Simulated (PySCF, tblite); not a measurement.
**C5H15BBrN: geometry, infrared bands and NMR shifts**

Aim: predict the infrared bands and NMR shifts of C5H15BBrN (`CC(C)[B@H-](Br)[NH+](C)C`).

The runs use tblite 0.8.0 and PySCF 2.14.0, with density-fitted response routines of our own; the level of theory stands in each step. All values are computed, except where a source is named. Atoms count from 0, in the outputs and in this text.

### 1 The starting structure

23 atoms, charge 0, multiplicity 1; geometry from: force field or distance geometry start.

Bonds of the start (Å): C0–C1 1.55, C1–C2 1.52, C1–B3 1.65, B3–Br4 2.02, B3–N5 1.57, N5–C6 1.47, N5–C7 1.49, C0–H8 1.11, C0–H9 1.10, C0–H10 1.12, C1–H11 1.11, C2–H12 1.12, C2–H13 1.11, C2–H14 1.12, B3–H15 1.20, N5–H16 1.05, C6–H17 1.11, C6–H18 1.11, C6–H19 1.12, C7–H20 1.12, C7–H21 1.11, C7–H22 1.11.

### 2 Relaxing the molecule with GFN2-xTB

The job: settings as JSON, then the geometry in Å.

```
{"job": {"kind": "relax", "xc": "GFN2-xTB", "basis": "xTB"}, "charge": 0, "multiplicity": 1}
C     -1.336000    -0.864700     1.363700
C     -1.375800    -0.118200     0.007700
C     -2.588700     0.798000    -0.026100
B      0.002800     0.735900    -0.273100
Br    -0.027200     1.471800    -2.150200
N      1.308800    -0.092600     0.004700
C      1.466400    -1.245900    -0.897800
C      2.512700     0.774800    -0.073800
H     -1.103600    -0.164500     2.195800
H     -0.602600    -1.683800     1.356100
H     -2.334200    -1.332300     1.565900
H     -1.493900    -0.878900    -0.789200
H     -2.539100     1.585000     0.768100
H     -3.523000     0.213300     0.128100
H     -2.690100     1.303100    -1.018000
H     -0.012200     1.673300     0.480300
H      1.285100    -0.446800     0.992500
H      1.553500    -0.937000    -1.955700
H      0.607900    -1.944600    -0.791400
H      2.383900    -1.824900    -0.622700
H      2.415500     1.644200     0.617700
H      2.664200     1.150200    -1.110800
H      3.420900     0.211600     0.238300
```

Run with:

```bash
$ OMP_NUM_THREADS=1 python probes_run.py task.json out
```

The driver reads the jobs from task.json and runs them one after another.

Output:

```text
step      E/eV     max force
  0    -724.80507    1.731
  1    -724.96883    0.892
  2    -725.03553    0.424
  3    -725.05460    0.353
  4    -725.07059    0.224
  5    -725.07693    0.177
  6    -725.08168    0.156
  7    -725.08423    0.135
  8    -725.08612    0.080
  9    -725.08721    0.066
 10    -725.08805    0.088
 11    -725.08878    0.099
 12    -725.08938    0.058
 13    -725.08984    0.058
 14    -725.09026    0.059
 15    -725.09068    0.080
 16    -725.09108    0.059
 17    -725.09141    0.046
 18    -725.09172    0.038
 19    -725.09204    0.065
 20    -725.09238    0.060
 21    -725.09270    0.045
 22    -725.09299    0.040
 23    -725.09326    0.054
 24    -725.09352    0.056
 25    -725.09373    0.030
 26    -725.09394    0.033
 27    -725.09417    0.045
 28    -725.09445    0.063
 29    -725.09473    0.051
 30    -725.09495    0.031
 31    -725.09510    0.028
 32    -725.09519    0.025
 33    -725.09526    0.019
 34    -725.09532    0.018
 35    -725.09538    0.017
 36    -725.09544    0.025
 37    -725.09549    0.018
 38    -725.09553    0.013
 39    -725.09556    0.014
 40    -725.09561    0.026
 41    -725.09566    0.028
 42    -725.09571    0.017
 43    -725.09574    0.012
 44    -725.09577    0.014
 45    -725.09580    0.023
 46    -725.09584    0.020
 47    -725.09587    0.015
 48    -725.09590    0.010
 49    -725.09592    0.018
 50    -725.09595    0.022
 51    -725.09598    0.016
 52    -725.09601    0.010
```

Along the way: (not every step is listed)

```
step  energy from step 0 (eV)  largest force (eV/Å)
   0                   0.0000                1.7313
   1                  -0.1638                0.8921
   2                  -0.2305                0.4237
   3                  -0.2495                0.3528
   4                  -0.2655                0.2241
   5                  -0.2719                0.1769
   6                  -0.2766                0.1562
   7                  -0.2792                0.1353
   8                  -0.2811                0.0797
  11                  -0.2837                0.0987
  14                  -0.2852                0.0589
  17                  -0.2863                0.0461
  20                  -0.2873                0.0601
  23                  -0.2882                0.0543
  26                  -0.2889                0.0334
  29                  -0.2897                0.0506
  32                  -0.2901                0.0245
  35                  -0.2903                0.0171
  38                  -0.2905                0.0126
  41                  -0.2906                0.0282
  44                  -0.2907                0.0139
  47                  -0.2908                0.0150
  48                  -0.2908                0.0100
  49                  -0.2908                0.0180
  50                  -0.2909                0.0217
  51                  -0.2909                0.0162
  52                  -0.2909                0.0097
```

Close pairs (by a distance rule), those that changed most:

```
  bond  before (Å)  after (Å)  change (Å)
 B3–N5       1.571      1.646      +0.074
C0–H10       1.121      1.089      -0.032
N5–H16       1.050      1.019      -0.030
C2–H12       1.119      1.089      -0.030
C2–H14       1.118      1.088      -0.030
C6–H19       1.119      1.091      -0.028
C7–H20       1.115      1.088      -0.027
C6–H18       1.112      1.087      -0.025
```

The final coordinates are the input of the step that follows.

### 3 Vibrational analysis with GFN2-xTB

The job: settings as JSON, then the geometry in Å.

```
{"job": {"kind": "ir", "xc": "GFN2-xTB", "basis": "xTB"}, "charge": 0, "multiplicity": 1}
C     -1.319853    -0.841558     1.361618
C     -1.359311    -0.112616     0.011536
C     -2.622929     0.755998    -0.040305
B     -0.040878     0.811594    -0.244347
Br     0.061522     1.443130    -2.134986
N      1.322797    -0.078499    -0.006967
C      1.448326    -1.241610    -0.889573
C      2.538279     0.738315    -0.066113
H     -1.137722    -0.134184     2.170075
H     -0.545941    -1.610772     1.394024
H     -2.271143    -1.334245     1.557600
H     -1.473532    -0.875007    -0.772388
H     -2.597377     1.506352     0.748546
H     -3.519893     0.151087     0.089204
H     -2.696855     1.270449    -0.996213
H      0.045425     1.734940     0.502287
H      1.206648    -0.412704     0.948954
H      1.510992    -0.899726    -1.922087
H      0.575982    -1.882676    -0.788772
H      2.343894    -1.817098    -0.649192
H      2.460336     1.568283     0.632956
H      2.645269     1.142621    -1.072210
H      3.421212     0.144911     0.176433
```

Output:

```text
mode    cm-1     km/mol
  1      65.3      1.19
  2      93.3      0.53
  3     133.0      4.12
  4     168.2      2.96
  5     200.2      1.01
  6     220.8      0.14
  7     222.0      0.33
  8     236.8      0.60
  9     242.4      0.11
 10     283.8      1.59
 11     291.3      0.50
 12     369.7      1.39
 13     415.7      0.46
 14     441.1      2.68
 15     449.6      0.68
 16     637.9     16.50
 17     653.8     71.68
 18     836.9     15.48
 19     947.0      9.38
 20     950.9      8.47
 21     959.0     52.22
 22     993.6      0.43
 23    1007.9     14.45
 24    1026.4    120.62
 25    1042.6     25.70
 26    1061.8     20.35
 27    1077.6     66.18
 28    1116.9     55.24
 29    1128.0     10.09
 30    1171.5     16.41
 31    1182.0      4.94
 32    1214.2      1.41
 33    1244.1     18.50
 34    1306.5      6.74
 35    1327.4      0.53
 36    1338.1     24.65
 37    1409.1      5.18
 38    1416.7      3.55
 39    1426.3     18.18
 40    1428.7      4.14
 41    1467.2      1.14
 42    1470.7      0.76
 43    1478.1     10.40
 44    1485.0     37.20
 45    1506.1      0.84
 46    1512.5      2.91
 47    1517.6      1.82
 48    1529.4      1.77
 49    2467.9    122.52
 50    2885.1     73.75
 51    2973.2     77.09
 52    2997.3      4.96
 53    2999.4     81.09
 54    3000.4     22.24
 55    3005.0     62.24
 56    3015.1     20.47
 57    3019.6     67.24
 58    3030.9      1.29
 59    3031.5     38.19
 60    3033.9      9.92
 61    3047.5      7.69
 62    3056.3      4.67
 63    3304.6     10.69
```

The strongest bands and the atoms that carry them (share of the mass-weighted mode):

```csv
cm⁻¹,km/mol,atoms
654,71.7,"B3 65 %, N5 12 %"
1026,120.6,"H15 53 %, H16 21 %"
1078,66.2,"H16 34 %, H15 19 %"
2468,122.5,H15 93 %
2885,73.8,H11 93 %
2973,77.1,H9 88 %
2999,81.1,"H19 41 %, H22 39 %, H13 12 %"
3020,67.2,"H12 44 %, H10 26 %, H8 19 %"
```

### 4 Shielding tensors: PBE0/pcSseg-1

Settings changed since step 3:

```diff
@@ -1,2 +1,2 @@
-{"job": {"kind": "ir", "xc": "GFN2-xTB", "basis": "xTB"}, "charge": 0, "multiplicity": 1}
+{"job": {"kind": "nmr", "xc": "PBE0", "basis": "pcSseg-1"}, "charge": 0, "multiplicity": 1}
 C     -1.319853    -0.841558     1.361618
```

Method: GIAO PBE0/pcSseg-1 NMR shielding, non-relativistic, gas phase.

Output:

```text
coarse grid: 80616 points
cycle   1  E = -2852.3520616330  dE = -5.915e-01  |g| = 8.113e-01  |ddm| = 4.084e+00
cycle   2  E = -2852.3480295078  dE =  4.032e-03  |g| = 6.035e-01  |ddm| = 1.123e+00
cycle   3  E = -2852.4165803353  dE = -6.855e-02  |g| = 1.870e-01  |ddm| = 6.893e-01
cycle   4  E = -2852.4249015530  dE = -8.321e-03  |g| = 3.044e-02  |ddm| = 1.935e-01
cycle   5  E = -2852.4250755283  dE = -1.740e-04  |g| = 9.753e-03  |ddm| = 3.122e-02
cycle   6  E = -2852.4250963464  dE = -2.082e-05  |g| = 1.613e-03  |ddm| = 8.301e-03
cycle   7  E = -2852.4250968649  dE = -5.184e-07  |g| = 8.565e-04  |ddm| = 2.663e-03
final grid: 171896 points
cycle   8  E = -2852.4250625790  dE = -8.224e-08  |g| = 1.172e-03  |ddm| = 3.967e-03
cycle   9  E = -2852.4250622716  dE =  3.073e-07  |g| = 1.664e-03  |ddm| = 2.563e-03
cycle  10  E = -2852.4250628775  dE = -6.059e-07  |g| = 7.822e-05  |ddm| = 1.503e-03
cycle  11  E = -2852.4250628788  dE = -1.336e-09  |g| = 1.182e-05  |ddm| = 7.040e-05
cycle  12  E = -2852.4250628789  dE = -2.683e-11  |g| = 5.600e-06  |ddm| = 1.678e-05
converged SCF energy = -2852.4250628789

GIAO shielding tensors (ppm)
atom      isotropic    diamagn.    paramagn.     s11        s22        s33       span
  0 C      166.309     250.402     -84.093    153.330    157.620    187.979     34.649
  1 C      161.931     249.813     -87.882    150.145    161.210    174.438     24.293
  2 C      163.398     245.400     -82.002    146.925    157.438    185.832     38.906
  3 B      100.556     186.924     -86.368     87.564    101.939    112.164     24.600
  4 Br    2794.657    3127.039    -332.383   2647.101   2749.628   2987.241    340.140
  5 N      211.056     322.381    -111.324    201.669    208.183    223.318     21.649
  6 C      151.536     248.022     -96.487    128.329    140.030    186.248     57.919
  7 C      144.656     244.501     -99.845    113.417    133.941    186.610     73.193
  8 H       31.047      32.411      -1.363     27.335     28.879     36.927      9.592
  9 H       31.094      33.739      -2.645     25.421     31.209     36.652     11.231
 10 H       30.515      31.175      -0.660     25.779     27.835     37.932     12.153
 11 H       31.059      34.647      -3.588     29.170     30.152     33.855      4.684
 12 H       31.006      30.214       0.792     27.416     28.566     37.036      9.620
 13 H       30.772      29.622       1.150     26.205     27.795     38.316     12.111
 14 H       29.955      30.191      -0.235     23.146     31.721     35.000     11.854
 15 H       28.826      32.999      -4.173     26.668     28.421     31.391      4.723
 16 H       28.700      36.026      -7.326     21.205     26.271     38.623     17.418
 17 H       28.127      30.782      -2.655     21.699     30.506     32.175     10.477
 18 H       29.067      32.100      -3.033     23.370     28.938     34.894     11.524
 19 H       29.886      29.700       0.186     25.205     27.045     37.409     12.203
 20 H       29.065      28.908       0.158     24.318     26.492     36.386     12.068
 21 H       28.082      29.023      -0.940     21.836     29.838     32.573     10.738
 22 H       29.622      27.969       1.653     24.750     26.893     37.224     12.475
```

Run time: 56 s. Hardware: 1 thread of Arm Neoverse V2, shared host; peak memory 1.1 GiB.

The references, computed at this level on geometries of the same kind, shield at (ppm): 1H TMS 31.72, 13C TMS 186.9, 15N NH3 267.7, 11B BF3·OEt2 100.1, 79Br HBr 2622. Their shielding less the atom's gives the shift. The references are single molecules in the gas phase, so shifts against H2O, NH3, PH3, H3PO4 or CFCl3 are not on the usual liquid scales and can be off by tens of ppm. Atoms listed in one row are averaged.

| atoms | environment | σ (ppm) | δ (ppm) | δ scaled to CDCl3 |
| --- | --- | --- | --- | --- |
| C7 | methyl carbon bonded to N | 144.7 | 42.3 | 39.3 |
| C6 | methyl carbon bonded to N | 151.5 | 35.4 | 32.6 |
| C1 | sp3 CH bonded to B | 161.9 | 25.0 | 22.5 |
| C2 | methyl carbon | 163.4 | 23.5 | 21.0 |
| C0 | methyl carbon | 166.3 | 20.6 | 18.2 |
| H16 | hydrogen on a donor nitrogen of a Lewis adduct | 28.70 | 3.02 | – |
| H15 | hydrogen on a boron bonded to C, Br, N | 28.83 | 2.89 | – |
| H20, H21, H22 | hydrogen on a methyl carbon bonded to N | 28.92 | 2.79 | 2.74 |
| H17, H18, H19 | hydrogen on a methyl carbon bonded to N | 29.03 | 2.69 | 2.64 |
| H12, H13, H14 | hydrogen on a methyl carbon | 30.58 | 1.14 | 1.18 |
| H8, H9, H10 | hydrogen on a methyl carbon | 30.89 | 0.83 | 0.89 |
| H11 | hydrogen on an sp3 CH bonded to B | 31.06 | 0.66 | 0.73 |
| B3 | boron bonded to C, Br, N, H | 100.6 | -0.5 | – |
| Br4 | bromine bonded to B | 2795 | -173 | – |
| N5 | donor nitrogen of a Lewis adduct | 211.1 | 56.7 | – |

The scaled column applies a straight-line fit of computed shieldings to shifts measured in CDCl3, with any fitted terms for Cl, Br or S neighbours (root-mean-square error 0.16 ppm for H, 1.9 ppm for C).

The run also stored atomic charges by several schemes (e):

| atoms | Mulliken | IAO | Hirshfeld | ESP fit |
| --- | --- | --- | --- | --- |
| C0 | -0.26 | -0.41 | -0.12 | -0.48 |
| C1 | -0.53 | -0.22 | -0.10 | 0.45 |
| C2 | -0.21 | -0.40 | -0.12 | -0.51 |
| B3 | 0.34 | -0.10 | 0.03 | -0.32 |
| Br4 | -0.40 | -0.22 | -0.15 | -0.25 |
| N5 | -0.53 | -0.14 | 0.00 | -0.02 |
| C6 | -0.13 | -0.31 | -0.05 | -0.34 |
| C7 | -0.12 | -0.31 | -0.05 | -0.30 |

Mayer bond orders: C0–C1 1.03, C1–C2 1.07, C1–B3 0.91, B3–Br4 0.86, B3–N5 0.56, N5–C6 0.93, N5–C7 0.94.

### 5 Results

| quantity | value |
| --- | --- |
| strongest single infrared mode (GFN2-xTB) | 2468 cm⁻¹, 123 km/mol |
| zero-point energy (GFN2-xTB) | 126.6 kcal/mol |
| 13C shifts against TMS (PBE0/pcSseg-1) | 42.3, 35.4, 25.0, 23.5, 20.6 ppm |
| 1H shifts against TMS (PBE0/pcSseg-1, means over atoms taken as alike) | 3.02, 2.89, 2.79, 2.69, 1.14, 0.83, 0.66 ppm |
| 11B shifts against BF3·OEt2 (PBE0/pcSseg-1) | -0.5 ppm |
| 79Br shifts against HBr (PBE0/pcSseg-1) | -173 ppm |
| 15N shifts against NH3 (PBE0/pcSseg-1) | 56.7 ppm |

**Reading.** Over 52 steps the energy fell by 0.291 eV; of the close pairs, B3–N5 changed most, 1.571 to 1.646 Å. No mode is imaginary among the 63: a minimum at this level. The strongest single mode, at 2468 cm⁻¹, moves mainly H15. Unscaled tight-binding wavenumbers are off by several per cent, some by more. Its intensities can rank the bands wrongly. At PBE0/pcSseg-1: Shielding is most anisotropic at Br4 (span 340 ppm, paramagnetic term -332 ppm). Spin-orbit coupling is left out, which matters for shieldings and couplings at and beside the heavy atoms.
